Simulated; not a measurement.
# ZrSi3O8: the cell at several levels of theory, part 2 of 3

The system is ZrSi3O8 built on the tetragonal host prototype, a generated structure that needn't be the ground state.

Plane waves. The steps go on from the part before.

### 3 Relaxation with r2SCAN

It starts from the cell of step 2.

The input, input.yaml:

```yaml
crystal:
  lattice:
    - [3.5522645304, 0.0, 0.0]
    - [0.0, 5.7717104763, 0.0]
    - [0.0, 0.0, 6.3640899572]
  atoms:
    - { symbol: Zr, position: [0.5, 0.0, 0.5496666188] }
    - { symbol: Si, position: [0.0, 0.7470120495, -0.0760466324] }
    - { symbol: O, position: [0.5, 0.7071427246, 0.4142487356] }
    - { symbol: O, position: [0.0, 0.0, 0.0703186125] }
    - { symbol: O, position: [0.0, 0.0, 0.7018380584] }
    - { symbol: O, position: [0.5, 0.7320849543, 0.8332722427] }
    - { symbol: Si, position: [0.5, 0.5, 0.5958542113] }
    - { symbol: Si, position: [0.0, 0.2529879505, -0.0760466324] }
    - { symbol: O, position: [0.5, 0.2928572754, 0.4142487356] }
    - { symbol: O, position: [0.0, 0.5, 0.0642555908] }
    - { symbol: O, position: [0.0, 0.5, 0.6751182165] }
    - { symbol: O, position: [0.5, 0.2679150457, 0.8332722427] }
kpoints:
  mp_grid: { grid: [6, 4, 4] }
hamiltonian:
  xc: r2scan
scf:
  occupations: { method: fermi_dirac, width: 0.02 }
relax:
  f_tol: 0.005
  cell: {}
```

The program printed:

```text
Engine: dft, x86_64-unknown-linux-gnu
Pseudopotentials: kind: paw
Pseudopotential: Zr, paw, valence charge 12, recommended cutoff 500 eV (meta_gga), Zr.paw
Pseudopotential: Si, paw, valence charge 4, recommended cutoff 500 eV (meta_gga), Si.paw
Pseudopotential: O, paw, valence charge 6, recommended cutoff 500 eV (meta_gga), O.paw
Functional definition: r2SCAN
  parameter k0 = 0.174
  parameter k1 = 0.065
  parameter a1 = 4.9479
  exchange = r2scan_x(k0 = k0, k1 = k1, a1 = a1)
  correlation = r2scan_c
Crystal: 12 atoms, lattice volume = 130.481 Å³
Basis set: ecut = 500 eV, 3319 PW (Γ), exchange–correlation on 108×180×192 points (64 copies of the dense FFT grid, shifted against one another)
Bands: 48, of which v1, the nominal top of the filled ones, is band 36 counted from 1 (35 counted from 0)
Symmetry: 4 space group operations
Space group: Pmm2 (ITA 25), of the structure as read, at distance tolerance 5.1e-5 Å
k-points: 36 of 96 (time reversal used)
Non-local potential: Zr, projectors of the file, l = 0: 3, l = 1: 2, l = 2: 2, l = 3: 2
Non-local potential: Si, projectors of the file, l = 0: 2, l = 1: 2, l = 2: 2
Non-local potential: O, projectors of the file, l = 0: 2, l = 1: 2, l = 2: 1
PAW form: soft (Blöchl's): semilocal exchange-correlation on the pseudo side does not see the compensation charge
PAW frozen core: Zr, regenerated for the run's functional (the file was generated under x = pbe(κ = 0.804, μ = 0.2195149727645171), c = pbe(β = 0.06672455060314922))
PAW frozen core: Si, regenerated for the run's functional (the file was generated under x = pbe(κ = 0.804, μ = 0.2195149727645171), c = pbe(β = 0.06672455060314922))
PAW frozen core: O, regenerated for the run's functional (the file was generated under x = pbe(κ = 0.804, μ = 0.2195149727645171), c = pbe(β = 0.06672455060314922))
PAW one-centre angular grid: Zr, 590 points (default); XC on 160 Gauss nodes
PAW one-centre angular grid: Si, 302 points (default); XC on 160 Gauss nodes
PAW one-centre angular grid: O, 302 points (default); XC on 160 Gauss nodes
Initial density: superposition of atomic densities (neutral atoms: chi_scale 0, normalization atom), corrected by the library's trained network
Initial wavefunctions: pseudopotential atomic-orbital guess
Functional: x = r2scan, c = r2scan; τ floored in thin density (d = 2e-4 eV/Å³)
SCF iter   1: F=—  HF=-10672.167153 eV  |F-HF|=—  |Δ(HF+E_count)|=         —  Δρ=1.20e-2  dr2=2.32e-1  dr2_τ=8.49e-1  ethr=1.77e-3  ⟨swp⟩=7.8  Hψ=8590  notcnv=0  defer=26
preconditioner: auto → Resta (q_TF=auto, 2.471 Å⁻¹)  ε∞=3.5  [insulator: Δε(μ)=4.649 eV  Ē_g=17.333 eV  σ=0.020 eV  W_gap=1.00  n_scr=38 (ndim 8)  ℏωp=27.2 eV  f_vac=0.068  D(μ)=0.00/eV (n_scr^D=0)  ε∞_Penn≈3.5]
SCF iter   2: F=—  HF=-10672.565857 eV  |F-HF|=—  |Δ(HF+E_count)|=   3.99e-1  Δρ=6.88e-3  dr2=4.35e-2  dr2_τ=6.16e-3  ethr=3.22e-4  ⟨swp⟩=3.0  Hψ=3573  notcnv=0  defer=153
SCF iter   3: F=—  HF=-10672.563697 eV  |F-HF|=—  |Δ(HF+E_count)|=   2.16e-3  Δρ=2.67e-3  dr2=8.26e-3  dr2_τ=9.90e-4  ethr=6.04e-5  ⟨swp⟩=2.4  Hψ=2763  notcnv=0  defer=45
automatic band count: iteration 3 solves 45 bands in place of 48: the levels show a gap, and the empty bands left out lie too high to hold charge; the band table lists the bands solved (type scf.n_extra_bands for more)
SCF iter   4: F=—  HF=-10672.562916 eV  |F-HF|=—  |Δ(HF+E_count)|=   7.81e-4  Δρ=7.13e-4  dr2=4.83e-4  dr2_τ=1.24e-4  ethr=1.15e-5  ⟨swp⟩=2.2  Hψ=2782  notcnv=0  defer=45
SCF iter   5: F=—  HF=-10672.562938 eV  |F-HF|=—  |Δ(HF+E_count)|=   2.14e-5  Δρ=2.28e-4  dr2=4.87e-5  dr2_τ=4.48e-6  ethr=6.70e-7  ⟨swp⟩=2.0  Hψ=2606  notcnv=0  defer=45
SCF iter   6: F=—  HF=-10672.563004 eV  |F-HF|=—  |Δ(HF+E_count)|=   6.65e-5  Δρ=8.88e-5  dr2=8.33e-6  dr2_τ=1.18e-6  ethr=6.77e-8  ⟨swp⟩=2.0  Hψ=2576  notcnv=0  defer=45
SCF iter   7: F=—  HF=-10672.563003 eV  |F-HF|=—  |Δ(HF+E_count)|=   8.07e-7  Δρ=2.40e-5  dr2=7.25e-7  dr2_τ=8.35e-8  ethr=1.16e-8  ⟨swp⟩=2.0  Hψ=2647  notcnv=0  defer=45
SCF iter   8: F=-10672.563003 eV  HF=-10672.563003 eV  |F-HF|=2.64e-8  |Δ(HF+E_count)|=   2.18e-7  Δρ=8.24e-6  dr2=8.53e-8  dr2_τ=7.06e-9  ethr=1.39e-10  ⟨swp⟩=5.0  Hψ=6506  notcnv=0
SCF 1 converged in 8 iterations: F = -10672.563003 eV  dr2 = 8.53e-8
relax step   1: F+E_penalty+E_count = -10672.56300335 eV  Δ(F+E_penalty+E_count) = +0.000e0 eV  max|allowed force component| = 5.234e-1 eV/Å  Δτ_max = 0.0000 Å  P = -6.137 GPa  Ω = 130.481 Å³  (8 SCF iters, dr2 threshold 1.00e-7 eV, accepted)
[... from here on, the SCF cycles and remarks between the steps are left out ...]
relax step   2: F+E_penalty+E_count = -10672.68702871 eV  Δ(F+E_penalty+E_count) = -1.240e-1 eV  max|allowed force component| = 4.670e-1 eV/Å  Δτ_max = 0.0975 Å  P = -2.257 GPa  Ω = 122.744 Å³  energy of the carried Pulay correction = +4.287e-3 eV  (7 SCF iters, dr2 threshold 1.20e-6 eV, accepted)
relax step   3: F+E_penalty+E_count = -10672.73231773 eV  Δ(F+E_penalty+E_count) = -4.529e-2 eV  max|allowed force component| = 5.614e-1 eV/Å  Δτ_max = 0.0979 Å  P = +2.414 GPa  Ω = 115.699 Å³  energy of the carried Pulay correction = +8.425e-3 eV  (7 SCF iters, dr2 threshold 1.20e-6 eV, accepted)
relax step   4: F+E_penalty+E_count = -10672.74686388 eV  Δ(F+E_penalty+E_count) = -1.455e-2 eV  max|allowed force component| = 2.546e-1 eV/Å  Δτ_max = 0.0497 Å  P = +0.988 GPa  Ω = 118.073 Å³  energy of the carried Pulay correction = +7.005e-3 eV  (6 SCF iters, dr2 threshold 1.20e-6 eV, accepted)
relax step   5: F+E_penalty+E_count = -10672.75128449 eV  Δ(F+E_penalty+E_count) = -4.421e-3 eV  max|allowed force component| = 4.225e-1 eV/Å  Δτ_max = 0.0766 Å  P = -1.094 GPa  Ω = 116.711 Å³  energy of the carried Pulay correction = +7.817e-3 eV  (7 SCF iters, dr2 threshold 1.20e-6 eV, accepted)
relax step   6: F+E_penalty+E_count = -10672.76288988 eV  Δ(F+E_penalty+E_count) = -1.161e-2 eV  max|allowed force component| = 2.122e-1 eV/Å  Δτ_max = 0.0107 Å  P = +0.086 GPa  Ω = 116.204 Å³  energy of the carried Pulay correction = +8.121e-3 eV  (6 SCF iters, dr2 threshold 1.20e-6 eV, accepted)
relax step   7: F+E_penalty+E_count = -10672.76456327 eV  Δ(F+E_penalty+E_count) = -1.673e-3 eV  max|allowed force component| = 1.425e-1 eV/Å  Δτ_max = 0.0058 Å  P = +0.298 GPa  Ω = 115.948 Å³  energy of the carried Pulay correction = +8.275e-3 eV  (4 SCF iters, dr2 threshold 1.20e-6 eV, accepted)
relax step   8: F+E_penalty+E_count = -10672.76597727 eV  Δ(F+E_penalty+E_count) = -1.414e-3 eV  max|allowed force component| = 1.324e-1 eV/Å  Δτ_max = 0.0232 Å  P = +0.027 GPa  Ω = 115.944 Å³  energy of the carried Pulay correction = +8.278e-3 eV  (6 SCF iters, dr2 threshold 1.20e-6 eV, accepted)
relax step   9: F+E_penalty+E_count = -10672.76650687 eV  Δ(F+E_penalty+E_count) = -5.296e-4 eV  max|allowed force component| = 5.639e-2 eV/Å  Δτ_max = 0.0052 Å  P = -0.150 GPa  Ω = 115.862 Å³  energy of the carried Pulay correction = +8.327e-3 eV  (5 SCF iters, dr2 threshold 1.10e-6 eV, accepted)
relax step  10: F+E_penalty+E_count = -10672.76675902 eV  Δ(F+E_penalty+E_count) = -2.521e-4 eV  max|allowed force component| = 1.656e-2 eV/Å  Δτ_max = 0.0020 Å  P = +0.039 GPa  Ω = 115.812 Å³  energy of the carried Pulay correction = +8.357e-3 eV  (4 SCF iters, dr2 threshold 3.64e-7 eV, accepted)
relax step  11: F+E_penalty+E_count = -10672.76675798 eV  Δ(F+E_penalty+E_count) = +1.038e-6 eV  max|allowed force component| = 7.229e-3 eV/Å  Δτ_max = 0.0011 Å  P = +0.001 GPa  Ω = 115.843 Å³  energy of the carried Pulay correction = +8.339e-3 eV  (5 SCF iters, dr2 threshold 1.71e-8 eV, accepted)
relax step  12: F+E_penalty+E_count = -10672.76675798 eV  Δ(F+E_penalty+E_count) = -3.245e-9 eV  max|allowed force component| = 4.849e-3 eV/Å  Δτ_max = 0.0002 Å  P = -0.005 GPa  Ω = 115.851 Å³  energy of the carried Pulay correction = +8.334e-3 eV  (5 SCF iters, dr2 threshold 3.27e-9 eV, accepted)
relax step  13: F+E_penalty+E_count = -10672.75584807 eV  Δ(F+E_penalty+E_count) = +1.091e-2 eV  max|allowed force component| = 6.106e-3 eV/Å  Δτ_max = 0.0000 Å  P = +0.046 GPa  Ω = 115.851 Å³  stress off target by 5.65e-2 GPa  SCF on the basis re-selected at this cell (its energy is not comparable with the rows above)  (7 SCF iters)
relax step  14: F+E_penalty+E_count = -10672.75582817 eV  Δ(F+E_penalty+E_count) = +1.990e-5 eV  max|allowed force component| = 1.985e-3 eV/Å  Δτ_max = 0.0008 Å  P = +0.001 GPa  Ω = 115.893 Å³  energy of the carried Pulay correction = -2.706e-5 eV  (5 SCF iters, dr2 threshold 7.98e-9 eV, accepted)
relax step  15: F+E_penalty+E_count = -10672.75584120 eV  Δ(F+E_penalty+E_count) = -1.303e-5 eV  max|allowed force component| = 1.998e-3 eV/Å  Δτ_max = 0.0000 Å  P = +0.001 GPa  Ω = 115.893 Å³  stress off target by 4.41e-3 GPa  SCF on the basis re-selected at this cell (its energy is not comparable with the rows above)  (4 SCF iters)
basis re-selected at this cell: Δ(F+E_penalty+E_count) = -1.303e-5 eV, ΔP = -0.000 GPa vs the last step (what re-selecting the basis moved, of the pressure what is left beyond the Pulay correction that the steps carried, after the strain that the cell walked since its last selection, with what the two solves' SCF thresholds leave and, on support functions, any second-order correction that the steps lacked; it is no measure of the basis error at this ecutwfc). This SCF's stress stands 4.41e-3 GPa from its target on what of the cell is left free (relax.cell.stress_tol is 5.00e-2 GPa) and its largest allowed force component is 2.00e-3 eV/Å (relax.f_tol is 5.00e-3 eV/Å): within both
SCF converged after 4 iterations
Free energy (F): -10672.755841 eV
Harris-Foulkes:  -10672.755841 eV  (|F-HF|=2.55e-11)
Internal energy: -10672.755841 eV  (E = F + TS)
E sigma→0 (E₀):  -10672.755841 eV
Fermi energy:    10.505947 eV
--- Per-component energies (eV) ---
  E_band       = -138.678684
  E_kinetic    = 1909.980466
  E_local      = -3585.318825  (includes V_loc(G=0)·N_el)
  E_nonlocal   = 517.507948
  E_hartree    = 1278.039728
  E_xc         = -908.154351
  E_vxc        = -1223.696966  (∫ρ·V_xc dr)
  E_paw        = -5812.223332  (= ΣΔE_a)
  E_vpaw       = -388.014147  (= ΣTr[D̂ρ^β])
  E_aug_tail   = 0.008421  (compensation charges beyond the density's cutoff)
  E_vtau       = 74.774530  (kinetic-family band-sum trace: ∫τ·v_τ [+ j·A + Jᵃ·Aᵃ] dr)
  E_ewald      = -4071.946327
  E_core_change = -0.649568  (= ΣΔE_core)
  E_smearing   = -0.000000  (= −TS)
  E_closure    = -0.000000  (closes the sum)
  Σ components = -10672.755841   (vs F -10672.755841, Δ=0.00e0)
--- Forces (eV/Å), atoms counted from 1 ---
  atom   1  Zr     0.00000000     0.00000000     0.00022555
  atom   2  Si     0.00000000    -0.00117734    -0.00044232
  atom   3  O      0.00000000     0.00116927     0.00199979
  atom   4  O      0.00000000     0.00000000     0.00090544
  atom   5  O      0.00000000     0.00000000    -0.00017197
  atom   6  O     -0.00000000     0.00138265    -0.00171938
  atom   7  Si     0.00000000     0.00000000    -0.00146516
  atom   8  Si    -0.00000000     0.00117734    -0.00044232
  atom   9  O      0.00000000    -0.00116927     0.00199979
  atom  10  O      0.00000000     0.00000000     0.00051103
  atom  11  O      0.00000000     0.00000000     0.00033492
  atom  12  O      0.00000000    -0.00138265    -0.00171938
  max |Σ_I F_I| component: 1.60e-5 eV/Å
--- Stress (GPa, compression-positive) ---
        0.000152       0.000000       0.000000
        0.000000      -0.002453       0.000000
        0.000000       0.000000       0.004413
  P = ⅓ Tr σ = 0.0007 GPa (0.007 kbar)
--- Band table (eV; the first three rows and the last of 36) ---
  k-point 0: bands = ["-40.3597", "-18.4948", "-18.1896", "-17.8135", "-13.4707", "-11.5896", "-11.3556", "-10.6461", "-10.3155", "-9.9793", "-9.7905", "-8.4993", "0.4174", "0.5746", "1.4635", "1.9742", "2.4522", "2.5403", "2.8636", "2.9254", "3.3948", "3.7367", "4.6715", "4.7051", "5.3491", "5.3887", "5.8166", "6.2556", "6.3028", "6.6344", "6.7454", "7.0557", "7.4933", "7.7482", "7.9748", "8.1789", "12.7090", "13.5898", "14.4743", "14.8366", "15.1835", "15.8964", "16.6505", "17.1768", "17.6547", "19.1813", "19.3510", "19.5750"]
[... 3 lines left out ...]
--- Relaxed structure (13 steps of the walk, 13 accepted, 2 SCFs on fresh bases) ---
  F+E_penalty+E_count = -10672.75584120 eV   max|allowed force component| = 1.998e-3 eV/Å   (the final SCF, on the basis selected at the relaxed cell)
  cell:  # Å, volume = 115.8933 Å³
    - [3.469637517488441, 0.0, 0.0]
    - [0.0, 5.813441659464415, 0.0]
    - [0.0, 0.0, 5.7456741807533325]
  atoms:
    - { symbol: Zr, position: [0.49999999999999994, 2.3285279961554456e-20, 0.5219896509871491] }
    - { symbol: Si, position: [-2.1037311145254324e-35, 0.7474250419930862, -0.0581038759315614] }
    - { symbol: O, position: [0.49999999999999994, 0.7054131462130149, 0.38377353609807185] }
    - { symbol: O, position: [-1.7648750960783828e-35, 2.3285279961554456e-20, 0.10935727515888244] }
    - { symbol: O, position: [-1.7648750960783828e-35, 2.3285279961554456e-20, 0.7036022645039914] }
    - { symbol: O, position: [0.49999999999999994, 0.7343275979152518, 0.8430847649381616] }
    - { symbol: Si, position: [0.49999999999999994, 0.49999999999999994, 0.5788836182449046] }
    - { symbol: Si, position: [-2.1037311145254324e-35, 0.25257495800691354, -0.058103875931561404] }
    - { symbol: O, position: [0.49999999999999994, 0.29458685378698524, 0.38377353609807185] }
    - { symbol: O, position: [-1.7648750960783828e-35, 0.49999999999999994, 0.0856804378225491] }
    - { symbol: O, position: [-1.7648750960783828e-35, 0.49999999999999994, 0.6629779031731778] }
    - { symbol: O, position: [0.49999999999999994, 0.2656724020847482, 0.8430847649381616] }
```

It took 36 s on 1 × NVIDIA H100 80GB HBM3 with 2 threads of AMD EPYC 7R13 (Zen 3), shared host; peak host memory 1.3 GiB.

The steps:

```csv
step,energy change (meV/atom),largest force (eV/Å),pressure (GPa),volume (Å³/atom)
1,0.0,0.5234,-6.14,10.873
2,-10.3,0.4670,-2.26,10.229
3,-14.1,0.5614,2.41,9.642
4,-15.3,0.2546,0.99,9.839
5,-15.7,0.4225,-1.09,9.726
6,-16.7,0.2122,0.09,9.684
7,-16.8,0.1425,0.30,9.662
8,-16.9,0.1324,0.03,9.662
9,-17.0,0.0564,-0.15,9.655
10,-17.0,0.0166,0.04,9.651
11,-17.0,0.0072,0.00,9.654
12,-17.0,0.0048,-0.01,9.654
13,-16.1,0.0061,0.05,9.654
14,-16.1,0.0020,0.00,9.658
15,-16.1,0.0020,0.00,9.658
```

Step 13 solves the same cell on a plane-wave basis chosen anew, so the energy can jump there without a move.

The table lists every geometry solved, with passes on a fresh basis, whose energies don't compare exactly with the rows above.

Edges and angles are those of the input's own cell, so that the axes keep their names.

|  | before | after | change |
| --- | --- | --- | --- |
| a (Å) | 3.552 | 3.470 | -2.33 % |
| b (Å) | 5.772 | 5.813 | +0.72 % |
| c (Å) | 6.364 | 5.746 | -9.72 % |
| α (°) | 90.000 | 90.000 | +0.00 % |
| β (°) | 90.000 | 90.000 | +0.00 % |
| γ (°) | 90.000 | 90.000 | +0.00 % |
| volume (Å³/atom) | 10.873 | 9.658 | -11.18 % |
| shortest distance (Å) | 1.663 | 1.638 | -1.50 % |
| space group | Pmm2 | Pmm2 | same |

(Part 2 of 3 ends here.)
